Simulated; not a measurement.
# SiSnCl2 (chair-type functionalised monolayer, one sheet): from bands to localised orbitals, part 2 of 4

Aim: build maximally localised Wannier functions for SiSnCl2 (chair-type functionalised monolayer, one sheet) from several sets of trial orbitals, and check spreads and centres, and how well the models interpolate the bands. The runs, in order: PBE, anion s p, 6×6×1; PBE, anion p, 6×6×1; PBE, all s p, disentangled, 6×6×1; r2SCAN, anion s p, 6×6×1; r2SCAN, anion p, 6×6×1; PBE with spin-orbit coupling, anion s p, 6×6×1; PBE with spin-orbit coupling, anion p, 6×6×1; PBE with spin-orbit coupling, all s p, disentangled, 6×6×1 (level, trial orbitals, Wannier mesh).

Plane waves, PAW; one sheet in a cell with vacuum, so ε is a mean over the cell's height; no spin-orbit coupling unless a run is so named. Earlier steps stand in the parts before.

## 4. PBE, all s p, disentangled, 6×6×1

File input.yaml:

```yaml
crystal:
  lattice:
    - [4.3456965564, 0.0, 0.0]
    - [-2.1728482782, 3.763483615, 0.0]
    - [0.0, 0.0, 34.100266664]
  atoms:
    - { symbol: Si, position: [0.3333333333, 0.6666666667, 0.3039053351] }
    - { symbol: Sn, position: [0.6666666667, 0.3333333333, 0.2821428996] }
    - { symbol: Cl, position: [0.3333333333, 0.6666666667, 0.3649452006] }
    - { symbol: Cl, position: [0.6666666667, 0.3333333333, 0.2136484835] }
  periodic: [true, true, false]
kpoints:
  mp_grid: { grid: [6, 6, 1] }
  band_path:
    path:
      - [0, 0, 0]
      - [0.5, 0, 0]
      - [0.3333333333333, 0.3333333333333, 0]
      - [0, 0, 0]
    npoints: 10
hamiltonian:
  xc: pbe
scf:
  occupations: { method: fixed }
  n_extra_bands: 16
output:
  forces: false
  stress: false
  eigenvalues: true
  wannier:
    kmesh: [6, 6, 1]
    projections:
      - { species: Cl, l: s, shell: 3 }
      - { species: Cl, l: p, shell: 3 }
      - { species: Sn, l: s, shell: 5 }
      - { species: Sn, l: p, shell: 5 }
      - { species: Si, l: s, shell: 3 }
      - { species: Si, l: p, shell: 3 }
    minimise: true
    write_hr: true
    conv_tol: 1.0e-08
    max_iter: 3000
    disentanglement: { window: [-32.03, 10.68], frozen_window: [-14.03, -3.82] }
```

The log of the run:

```text
scf.n_extra_bands = 16 over 16 filled bands (N_el = 32.0): the run solves 32 bands
Engine: dft, x86_64-unknown-linux-gnu
Pseudopotentials: kind: paw
Pseudopotential: Si, paw, valence charge 4, recommended cutoff 420 eV (normal), Si.paw
Pseudopotential: Sn, paw, valence charge 14, recommended cutoff 420 eV (normal), Sn.paw
Pseudopotential: Cl, paw, valence charge 7, recommended cutoff 420 eV (normal), Cl.paw
Functional definition: PBE
  parameter kappa = 0.804
  parameter beta = 0.06672455060314922
  exchange = pbe_x(kappa = kappa, mu = beta*pi^2/3)
  correlation = pbe_c(beta = beta)
Crystal: 4 atoms, lattice volume = 557.708 Å³
Basis set: ecut = 420 eV, 10979 PW (Γ)
Bands: 32, of which v1, the nominal top of the filled ones, is band 16 counted from 1 (15 counted from 0)
Symmetry: 6 space group operations
Space group: P3m1 (ITA 156), of the structure as read, at distance tolerance 8.2e-5 Å
k-points: 7 of 36 (time reversal used)
Non-local potential: Si, projectors of the file, l = 0: 2, l = 1: 2, l = 2: 2
Non-local potential: Sn, projectors of the file, l = 0: 2, l = 1: 2, l = 2: 2, l = 3: 2
Non-local potential: Cl, projectors of the file, l = 0: 2, l = 1: 2, l = 2: 2
PAW form: soft (Blöchl's): semilocal exchange-correlation on the pseudo side does not see the compensation charge
PAW one-centre angular grid: Si, 110 points (default); XC on 64 Gauss nodes
PAW one-centre angular grid: Sn, 590 points (default); XC on 64 Gauss nodes
PAW one-centre angular grid: Cl, 110 points (default); XC on 64 Gauss nodes
Initial density: superposition of atomic densities (neutral atoms: chi_scale 0, normalization atom), corrected by the library's trained network
Initial wavefunctions: pseudopotential atomic-orbital guess
Functional: x = pbe(κ = 0.804, μ = 0.2195149727645171), c = pbe(β = 0.06672455060314922)
SCF iter   1: F=—  HF=-8821.239054 eV  |F-HF|=—  |Δ(HF+E_count)|=         —  Δρ=1.04e-3  dr2=2.26e-2  ethr=1.77e-3  ⟨swp⟩=6.9  Hψ=1108  notcnv=0  defer=98
preconditioner: auto → Resta (q_TF=auto, 1.694 Å⁻¹)  ε∞=1.4  [insulator: Δε(μ)=0.703 eV  Ē_g=10.846 eV  n_scr=36 (ndim 8)  ℏωp=6.7 eV  f_vac=0.754  ε∞_Penn≈1.4  vacuum switching on, ρ_ref=8.5e-3 e/Å³]
SCF iter   2: F=—  HF=-8821.239608 eV  |F-HF|=—  |Δ(HF+E_count)|=   5.54e-4  Δρ=8.82e-4  dr2=1.99e-2  ethr=7.07e-5  ⟨swp⟩=4.7  Hψ=478  notcnv=0  defer=98
SCF iter   3: F=—  HF=-8821.236176 eV  |F-HF|=—  |Δ(HF+E_count)|=   3.43e-3  Δρ=3.68e-4  dr2=9.43e-4  ethr=6.21e-5  ⟨swp⟩=3.0  Hψ=184  notcnv=0  defer=98
SCF iter   4: F=—  HF=-8821.236459 eV  |F-HF|=—  |Δ(HF+E_count)|=   2.83e-4  Δρ=1.73e-4  dr2=2.91e-4  ethr=2.95e-6  ⟨swp⟩=3.1  Hψ=356  notcnv=0  defer=98
SCF iter   5: F=—  HF=-8821.236534 eV  |F-HF|=—  |Δ(HF+E_count)|=   7.53e-5  Δρ=6.55e-5  dr2=2.83e-5  ethr=9.08e-7  ⟨swp⟩=2.3  Hψ=205  notcnv=0  defer=98
SCF iter   6: F=—  HF=-8821.236654 eV  |F-HF|=—  |Δ(HF+E_count)|=   1.19e-4  Δρ=2.77e-5  dr2=7.19e-6  ethr=8.84e-8  ⟨swp⟩=2.9  Hψ=340  notcnv=0  defer=98
SCF iter   7: F=—  HF=-8821.236652 eV  |F-HF|=—  |Δ(HF+E_count)|=   1.53e-6  Δρ=1.08e-5  dr2=1.22e-6  ethr=2.25e-8  ⟨swp⟩=2.1  Hψ=250  notcnv=0  defer=98
SCF iter   8: F=-8821.236652 eV  HF=-8821.236652 eV  |F-HF|=2.12e-8  |Δ(HF+E_count)|=   3.03e-8  Δρ=2.26e-6  dr2=4.47e-8  ethr=3.13e-10  ⟨swp⟩=24.9  Hψ=2830  notcnv=0
SCF 1 converged in 8 iterations: F = -8821.236652 eV  dr2 = 4.47e-8
NSCF: frozen V_eff on 31 k-points, pencils in batches of 32, up to order 144
NSCF: frozen V_eff on 10 k-points, pencils in batches of 32, up to order 128
the Wannier pass solved 10 of the 36 points of its mesh, and has the states at the others by symmetry: states obtained by the crystal's operations at points that were solved too leave a residual of 1.72e-13 eV (read by the count's bands and the next), within 8.33e-6 eV
NSCF: frozen V_eff on 10 k-points
the Wannier pass solved 10 of the 36 points of its mesh, and has the states at the others by symmetry: states obtained by the crystal's operations at points that were solved too leave a residual of 1.22e-13 eV (read by the count's bands and the next), within 8.33e-6 eV
NSCF: frozen V_eff on 10 k-points
the Wannier pass solved 10 of the 36 points of its mesh, and has the states at the others by symmetry: states obtained by the crystal's operations at points that were solved too leave a residual of 1.58e-13 eV (read by the count's bands and the next), within 8.33e-6 eV
SCF converged after 8 iterations
Free energy (F): -8821.236652 eV
Harris-Foulkes:  -8821.236652 eV  (|F-HF|=2.12e-8)
Internal energy: -8821.236652 eV  (E = F + TS)
E sigma→0 (E₀):  -8821.236652 eV
Fermi energy:    -6.033664 eV
--- Per-component energies (eV) ---
  E_band       = -533.407287
  E_kinetic    = 548.235909
  E_local      = -38590.095352  (includes V_loc(G=0)·N_el)
  E_nonlocal   = 51.216041
  E_hartree    = 19098.533527
  E_xc         = -649.730830
  E_vxc        = -383.951444  (∫ρ·V_xc dr)
  E_paw        = -5970.316145  (= ΣΔE_a)
  E_vpaw       = -355.877494  (= ΣTr[D̂ρ^β])
  E_aug_tail   = 0.000187  (compensation charges beyond the density's cutoff)
  E_ewald      = 16690.920010
  E_smearing   = -0.000000  (= −TS)
  E_closure    = -0.000000  (closes the sum)
  Σ components = -8821.236652   (vs F -8821.236652, Δ=0.00e0)
--- Band table (eV; the first three rows and the last of 7) ---
  k-point 0: bands = ["-27.3137", "-27.1841", "-27.1841", "-27.1503", "-27.1503", "-21.8701", "-20.5299", "-15.6211", "-11.7616", "-9.4603", "-9.2368", "-9.2368", "-8.0094", "-8.0094", "-6.0337", "-6.0337", "-5.3241", "-4.0269", "-2.6370", "-2.6370", "-1.0751 (-1.0758°)", "-0.4005", "0.0190", "0.0828", "0.7815", "1.1493", "1.2562", "1.7394", "2.0717", "2.0717", "2.3365", "2.8321"]
  k-point 1: bands = ["-27.3114", "-27.1862", "-27.1835", "-27.1508", "-27.1472", "-21.8491", "-20.5080", "-15.4024", "-11.8242", "-9.6359", "-9.4559", "-9.3145", "-8.3199", "-8.0772", "-7.3707", "-6.3586", "-4.2492", "-3.7423", "-2.3349", "-1.8221 (-1.8221°)", "-0.8007 (-0.8015°)", "-0.1263", "0.0770", "0.3626", "0.9129", "1.1828", "1.5259", "1.7730", "1.8611", "2.5053", "2.8769", "3.1113"]
  k-point 2: bands = ["-27.3069", "-27.1902", "-27.1828", "-27.1518", "-27.1407", "-21.8069", "-20.4637", "-14.7835", "-12.2624", "-10.2571", "-9.7783", "-9.4718", "-8.7094", "-8.2118", "-8.1050", "-6.7791", "-4.3356", "-3.3485", "-1.5388", "-0.3117 (-0.3117°)", "-0.0501 (-0.0502°)", "0.2395 (0.2379°)", "0.7914", "1.1435", "1.2367", "1.9772", "1.9970", "2.2028", "2.5013", "2.6890", "3.2177", "3.5223"]
  k-point 6: bands = ["-27.3032", "-27.1912", "-27.1844", "-27.1469", "-27.1416", "-21.7751", "-20.4304", "-13.6898", "-13.2618", "-10.2459", "-10.2324", "-9.9178", "-8.8305", "-8.6405", "-8.1823", "-7.6790", "-2.4535", "-2.2998", "-1.2351", "-0.9039", "-0.1880", "0.1430", "1.8482 (1.8482°)", "1.8580 (1.8580°)", "2.3672 (2.3667°)", "2.7184 (2.7180°)", "2.8323 (2.8323°)", "3.2884", "3.3103", "3.3287", "3.3301", "3.8968"]
  ° read free of the cell's end (the report's vacuum.weakly_bound_levels)
Wannier search: line search 1 of at most 3000: gauge-dependent spread (as the search counts it) 8.7966901 Å², largest recent change 2.6e0 Å² and fall left 1.2e-2 Å² against conv_tol 1.0e-8 Å², 0 stops escaped
```

Wall time 14 s (1 × NVIDIA H100 80GB HBM3 with 2 threads of AMD EPYC 7R13 (Zen 3), shared host); peak host memory 1.4 GiB.

wannier.win, as written (k points left out):

```
! dft wannier90 interface
! projections by site (counted from 0) and shell: 2 3S, 3 3S, 2 3P, 3 3P, 1 5S, 1 5P, 0 3S, 0 3P
! states of the run's bands (counted from 1): 6-72
num_bands = 67
num_wann  = 16
num_iter  = 2000
conv_tol = 1e-8
conv_window = 5
dis_win_min = -32.03
dis_win_max = 10.68
dis_froz_min = -14.03
dis_froz_max = -3.82
dis_num_iter = 10000
guiding_centres = true
write_hr = true

begin unit_cell_cart
Ang
  4.345696556410996  0.0  0.0
  -2.172848278205498  3.7634836149904776  0.0
  0.0  0.0  34.100266664
end unit_cell_cart

begin atoms_frac
Si  0.33333333333333326  0.6666666666666666  0.3039053351
Sn  0.6666666666666666  0.3333333333333333  0.2821428996
Cl  0.33333333333333326  0.6666666666666666  0.3649452006
Cl  0.6666666666666666  0.3333333333333333  0.2136484835
end atoms_frac

mp_grid = 6 6 1
```

The windows are typed on the program's own energy scale, on which the last band filled by count tops at -6.03 eV.

The head of wannier.spreads.toml:

```toml
omega_i_ang2 = 18.101089471568685
omega_d_ang2 = 0.028801047081688992
omega_od_ang2 = 3.1906615097219553
omega_total_ang2 = 21.32055202837233
least_projectability = 0.7978736361956102
b_vectors_match_mmn = true
n_iter = 72
converged = true
rejected_fitted_steps = 3
dis_converged = true
dis_n_iter = 953
dis_n_moved = 0
dis_level_miss = 0.006477366451205691
```

The functions (centres in Å, on-site energies from the top of the filled bands):

| n | x | y | z | spread (Å²) | on-site (eV) | nearest atoms | distance (Å) |
| --- | --- | --- | --- | --- | --- | --- | --- |
| 1 | 0.000 | 2.509 | 12.011 | 0.941 | -6.710 | Cl3 | 0.43 |
| 2 | 1.799 | 1.470 | 7.456 | 0.930 | -5.169 | Cl4 | 0.46 |
| 3 | -0.385 | 2.286 | 12.543 | 0.939 | -5.939 | Cl3 | 0.46 |
| 4 | 0.385 | 2.287 | 12.543 | 0.939 | -5.939 | Cl3 | 0.46 |
| 5 | 0.000 | 2.954 | 12.543 | 0.939 | -5.938 | Cl3 | 0.46 |
| 6 | 2.173 | 1.254 | 6.865 | 0.993 | -4.222 | Cl4 | 0.42 |
| 7 | 2.546 | 1.470 | 7.456 | 0.930 | -5.169 | Cl4 | 0.46 |
| 8 | 2.173 | 0.823 | 7.456 | 0.930 | -5.169 | Cl4 | 0.46 |
| 9 | 1.457 | 0.841 | 9.459 | 1.885 | 0.613 | Sn2 | 0.84 |
| 10 | 2.173 | 1.254 | 10.454 | 1.935 | 0.864 | Sn2 | 0.83 |
| 11 | 2.888 | 0.841 | 9.459 | 1.885 | 0.613 | Sn2 | 0.84 |
| 12 | 2.173 | 2.081 | 9.459 | 1.885 | 0.613 | Sn2 | 0.84 |
| 13 | 0.614 | 2.864 | 10.496 | 1.516 | 0.140 | Si1 | 0.72 |
| 14 | 0.000 | 2.509 | 9.587 | 1.641 | 0.538 | Si1 | 0.78 |
| 15 | -0.614 | 2.864 | 10.496 | 1.516 | 0.140 | Si1 | 0.72 |
| 16 | 0.000 | 1.800 | 10.496 | 1.516 | 0.140 | Si1 | 0.72 |

The largest hoppings ⟨m, 0|H|n, R⟩, one of each Hermitian pair (signs follow the phases of the functions):

| m | n | R | distance (Å) | t (eV) |
| --- | --- | --- | --- | --- |
| 2 | 8 | 0 0 0 | 0.75 | 3.217 |
| 2 | 7 | 0 0 0 | 0.75 | -3.217 |
| 7 | 8 | 0 0 0 | 0.75 | 3.217 |
| 1 | 3 | 0 0 0 | 0.69 | -2.992 |
| 1 | 4 | 0 0 0 | 0.69 | -2.992 |
| 1 | 5 | 0 0 0 | 0.69 | -2.992 |
| 3 | 4 | 0 0 0 | 0.77 | -2.982 |
| 3 | 5 | 0 0 0 | 0.77 | -2.982 |

Interpolated bands at the corners of the path, eV from the top of the filled bands (the lowest 8 left out):

| point | e9 | e10 | e11 | e12 | e13 | e14 | e15 | e16 |
| --- | --- | --- | --- | --- | --- | --- | --- | --- |
| Γ | -1.98 | 0.00 | 0.00 | 0.71 | 2.01 | 3.51 | 3.51 | 7.74 |
| M | -2.28 | -2.24 | -0.90 | 1.52 | 3.39 | 4.62 | 7.34 | 8.17 |
| K | -2.61 | -2.15 | -1.65 | 3.90 | 4.08 | 5.22 | 6.02 | 7.75 |
| Γ | -1.98 | 0.00 | 0.00 | 0.71 | 2.01 | 3.51 | 3.51 | 7.74 |

Along the path each interpolated band stays within 0.28, 0.34, 0.08, 0.00, 0.00, 0.00, 0.01, 0.00, 0.00, 0.00, 0.00, 0.24 and so on, 0.84 at most for the rest, eV of the nearest computed level, from the lowest band up; bands outside the frozen window needn't match, and between the mesh's points a coarse mesh lets the others stray too.

## 5. r2SCAN, anion s p, 6×6×1

input.yaml, as its differences from that of step 4:

```diff
@@ -21,6 +21,6 @@
 hamiltonian:
-  xc: pbe
+  xc: r2scan
 scf:
   occupations: { method: fixed }
-  n_extra_bands: 16
+  n_extra_bands: 6
 output:
@@ -31,9 +31,3 @@
     kmesh: [6, 6, 1]
-    projections:
-      - { species: Cl, l: s, shell: 3 }
-      - { species: Cl, l: p, shell: 3 }
-      - { species: Sn, l: s, shell: 5 }
-      - { species: Sn, l: p, shell: 5 }
-      - { species: Si, l: s, shell: 3 }
-      - { species: Si, l: p, shell: 3 }
+    projections: [{ species: Cl, l: s, shell: 3 }, { species: Cl, l: p, shell: 3 }]
     minimise: true
@@ -42,2 +36 @@
     max_iter: 3000
-    disentanglement: { window: [-32.03, 10.68], frozen_window: [-14.03, -3.82] }
```

The log of the run:

```text
scf.n_extra_bands = 6 over 16 filled bands (N_el = 32.0): the run solves 22 bands
[... 2 set-up lines as earlier in the session ...]
Pseudopotential: Si, paw, valence charge 4, recommended cutoff 500 eV (meta_gga), Si.paw
Pseudopotential: Sn, paw, valence charge 14, recommended cutoff 500 eV (meta_gga), Sn.paw
Pseudopotential: Cl, paw, valence charge 7, recommended cutoff 500 eV (meta_gga), Cl.paw
Functional definition: r2SCAN
  parameter k0 = 0.174
  parameter k1 = 0.065
  parameter a1 = 4.9479
  exchange = r2scan_x(k0 = k0, k1 = k1, a1 = a1)
  correlation = r2scan_c
Crystal: 4 atoms, lattice volume = 557.708 Å³
Basis set: ecut = 500 eV, 14063 PW (Γ), exchange–correlation on 128×128×1000 points (64 copies of the dense FFT grid, shifted against one another)
Bands: 22, of which v1, the nominal top of the filled ones, is band 16 counted from 1 (15 counted from 0)
[... 2 set-up lines as earlier in the session ...]
k-points: 7 of 36 (time reversal used)
[... 4 set-up lines as earlier in the session ...]
PAW frozen core: Si, regenerated for the run's functional (the file was generated under x = pbe(κ = 0.804, μ = 0.2195149727645171), c = pbe(β = 0.06672455060314922))
PAW frozen core: Sn, regenerated for the run's functional (the file was generated under x = pbe(κ = 0.804, μ = 0.2195149727645171), c = pbe(β = 0.06672455060314922))
PAW frozen core: Cl, regenerated for the run's functional (the file was generated under x = pbe(κ = 0.804, μ = 0.2195149727645171), c = pbe(β = 0.06672455060314922))
PAW one-centre angular grid: Si, 302 points (default); XC on 160 Gauss nodes
PAW one-centre angular grid: Sn, 590 points (default); XC on 249 of its mesh's 2787 points in the sphere
PAW one-centre angular grid: Cl, 302 points (default); XC on 160 Gauss nodes
[... 2 set-up lines as earlier in the session ...]
Functional: x = r2scan, c = r2scan; τ floored in thin density (d = 2e-4 eV/Å³)
SCF iter   1: F=—  HF=-8847.300782 eV  |F-HF|=—  |Δ(HF+E_count)|=         —  Δρ=2.34e-3  dr2=2.39e-2  dr2_τ=2.99e-2  ethr=1.77e-3  ⟨swp⟩=7.4  Hψ=884  notcnv=0  defer=28
preconditioner: auto → Resta (q_TF=auto, 1.694 Å⁻¹)  ε∞=1.6  [insulator: Δε(μ)=0.939 eV  Ē_g=8.843 eV  n_scr=36 (ndim 8)  ℏωp=6.7 eV  f_vac=0.754  ε∞_Penn≈1.6  vacuum switching on, ρ_ref=5.7e-3 e/Å³]
SCF iter   2: F=—  HF=-8847.330330 eV  |F-HF|=—  |Δ(HF+E_count)|=   2.95e-2  Δρ=1.20e-3  dr2=8.14e-3  dr2_τ=3.02e-4  ethr=7.47e-5  ⟨swp⟩=4.4  Hψ=408  notcnv=0  defer=28
SCF iter   3: F=—  HF=-8847.330878 eV  |F-HF|=—  |Δ(HF+E_count)|=   5.48e-4  Δρ=6.24e-4  dr2=3.81e-3  dr2_τ=9.99e-5  ethr=2.54e-5  ⟨swp⟩=3.9  Hψ=227  notcnv=0  defer=28
SCF iter   4: F=—  HF=-8847.330935 eV  |F-HF|=—  |Δ(HF+E_count)|=   5.72e-5  Δρ=1.47e-4  dr2=3.48e-4  dr2_τ=1.67e-5  ethr=1.19e-5  ⟨swp⟩=4.6  Hψ=239  notcnv=0  defer=28
SCF iter   5: F=—  HF=-8847.330926 eV  |F-HF|=—  |Δ(HF+E_count)|=   9.03e-6  Δρ=4.85e-5  dr2=1.47e-5  dr2_τ=6.51e-7  ethr=1.09e-6  ⟨swp⟩=3.3  Hψ=296  notcnv=0  defer=28
SCF iter   6: F=—  HF=-8847.331016 eV  |F-HF|=—  |Δ(HF+E_count)|=   8.97e-5  Δρ=1.67e-5  dr2=2.07e-6  dr2_τ=1.44e-7  ethr=4.59e-8  ⟨swp⟩=2.9  Hψ=279  notcnv=0  defer=28
SCF iter   7: F=—  HF=-8847.331019 eV  |F-HF|=—  |Δ(HF+E_count)|=   2.76e-6  Δρ=5.25e-6  dr2=2.65e-7  dr2_τ=1.66e-8  ethr=6.48e-9  ⟨swp⟩=2.9  Hψ=247  notcnv=0  defer=28
SCF iter   8: F=-8847.331019 eV  HF=-8847.331019 eV  |F-HF|=3.91e-8  |Δ(HF+E_count)|=   2.06e-7  Δρ=1.69e-6  dr2=1.96e-8  dr2_τ=1.44e-9  ethr=3.13e-10  ⟨swp⟩=21.0  Hψ=1158  notcnv=0
SCF 1 converged in 8 iterations: F = -8847.331019 eV  dr2 = 1.96e-8
NSCF: frozen V_eff on 31 k-points, pencils in batches of 32, up to order 100
NSCF: frozen V_eff on 10 k-points, pencils in batches of 32, up to order 88
the Wannier pass solved 10 of the 36 points of its mesh, and has the states at the others by symmetry: states obtained by the crystal's operations at points that were solved too leave a residual of 1.25e-13 eV (read by the count's bands and the next), within 8.33e-6 eV
SCF converged after 8 iterations
Free energy (F): -8847.331019 eV
Harris-Foulkes:  -8847.331019 eV  (|F-HF|=3.91e-8)
Internal energy: -8847.331019 eV  (E = F + TS)
E sigma→0 (E₀):  -8847.331019 eV
Fermi energy:    -6.252834 eV
--- Per-component energies (eV) ---
  E_band       = -553.590823
  E_kinetic    = 546.970135
  E_local      = -38586.492902  (includes V_loc(G=0)·N_el)
  E_nonlocal   = 49.276365
  E_hartree    = 19097.909600
  E_xc         = -631.592904
  E_vxc        = -421.034159  (∫ρ·V_xc dr)
  E_paw        = -6014.707474  (= ΣΔE_a)
  E_vpaw       = -361.721373  (= ΣTr[D̂ρ^β])
  E_aug_tail   = 0.000077  (compensation charges beyond the density's cutoff)
  E_vtau       = 23.602590  (kinetic-family band-sum trace: ∫τ·v_τ [+ j·A + Jᵃ·Aᵃ] dr)
  E_ewald      = 16690.920010
  E_core_change = 0.386073  (= ΣΔE_core)
  E_smearing   = -0.000000  (= −TS)
  E_closure    = -0.000000  (closes the sum)
  Σ components = -8847.331019   (vs F -8847.331019, Δ=0.00e0)
--- Band table (eV; the first three rows and the last of 7) ---
  k-point 0: bands = ["-28.2306", "-28.0908", "-28.0908", "-28.0521", "-28.0521", "-22.8861", "-21.4513", "-16.2247", "-12.1973", "-9.8458", "-9.6736", "-9.6736", "-8.3769", "-8.3769", "-6.2528", "-6.2528", "-5.2925", "-3.8635", "-2.6145", "-2.6145", "-0.6651", "-0.2300"]
  k-point 1: bands = ["-28.2281", "-28.0930", "-28.0898", "-28.0527", "-28.0491", "-22.8645", "-21.4286", "-15.9939", "-12.2564", "-10.0549", "-9.8510", "-9.7514", "-8.6817", "-8.4456", "-7.6360", "-6.6010", "-4.2552", "-3.5961", "-2.2343 (-2.2343°)", "-1.7431 (-1.7431°)", "-0.3697", "0.1115"]
  k-point 2: bands = ["-28.2230", "-28.0974", "-28.0883", "-28.0537", "-28.0423", "-22.8209", "-21.3829", "-15.3411", "-12.6918", "-10.6887", "-10.1830", "-9.9094", "-9.0854", "-8.5826", "-8.4492", "-7.0538", "-4.3379", "-3.2341", "-1.3137 (-1.3137°)", "-0.0996 (-0.0996°)", "0.2065", "0.6072"]
  k-point 6: bands = ["-28.2188", "-28.0985", "-28.0897", "-28.0485", "-28.0434", "-22.7882", "-21.3485", "-14.2119", "-13.7001", "-10.6848", "-10.6721", "-10.3349", "-9.2166", "-9.0160", "-8.5437", "-8.0110", "-2.2712", "-2.1289", "-1.0891", "-0.7500", "0.0548", "0.2558"]
  ° read free of the cell's end (the report's vacuum.weakly_bound_levels)
Wannier search: line search 1 of at most 3000: gauge-dependent spread (as the search counts it) 2.0408838 Å², largest recent change 7.7e-1 Å² and fall left 1.2e-2 Å² against conv_tol 1.0e-8 Å², 0 stops escaped
```

It took 5.8 s on 1 × NVIDIA H100 80GB HBM3 with 2 threads of AMD EPYC 7R13 (Zen 3), shared host; peak host memory 2 GiB.

wannier.win names the bands that the functions span: 6-7, combinations of 8-16 (counted from 1; 16 are filled). Combinations are drawn from entangled bands, so such a model needn't follow any one band.

The head of wannier.spreads.toml:

```toml
omega_i_ang2 = 10.896455265213376
omega_d_ang2 = 0.00874118927567709
omega_od_ang2 = 1.2045808627029093
omega_total_ang2 = 12.109777317191963
least_projectability = 0.8066708810686944
b_vectors_match_mmn = true
n_iter = 38
converged = true
rejected_fitted_steps = 1
```

The functions (centres in Å, on-site energies from the top of the filled bands):

| n | x | y | z | spread (Å²) | on-site (eV) | nearest atoms | distance (Å) |
| --- | --- | --- | --- | --- | --- | --- | --- |
| 1 | -0.375 | 2.292 | 12.390 | 1.390 | -6.969 | Cl3 | 0.44 |
| 2 | 2.558 | 1.477 | 7.365 | 1.587 | -5.819 | Cl4 | 0.45 |
| 3 | 0.000 | 2.509 | 11.702 | 1.475 | -8.019 | Cl3 | 0.74 |
| 4 | 0.375 | 2.292 | 12.390 | 1.390 | -6.969 | Cl3 | 0.44 |
| 5 | 0.000 | 2.942 | 12.390 | 1.390 | -6.969 | Cl3 | 0.44 |
| 6 | 2.173 | 1.254 | 8.099 | 1.703 | -6.394 | Cl4 | 0.81 |
| 7 | 1.787 | 1.477 | 7.365 | 1.587 | -5.819 | Cl4 | 0.45 |
| 8 | 2.173 | 0.809 | 7.365 | 1.587 | -5.819 | Cl4 | 0.45 |

Along the path each interpolated band stays within 0.00, 0.00, 1.09, 0.16, 0.53, 0.44, 0.17, 0.19 eV of the nearest computed level, from the lowest band up.

Misses of an eV or more mean that the model does not follow those bands.

(Continued in part 3 of 4.)
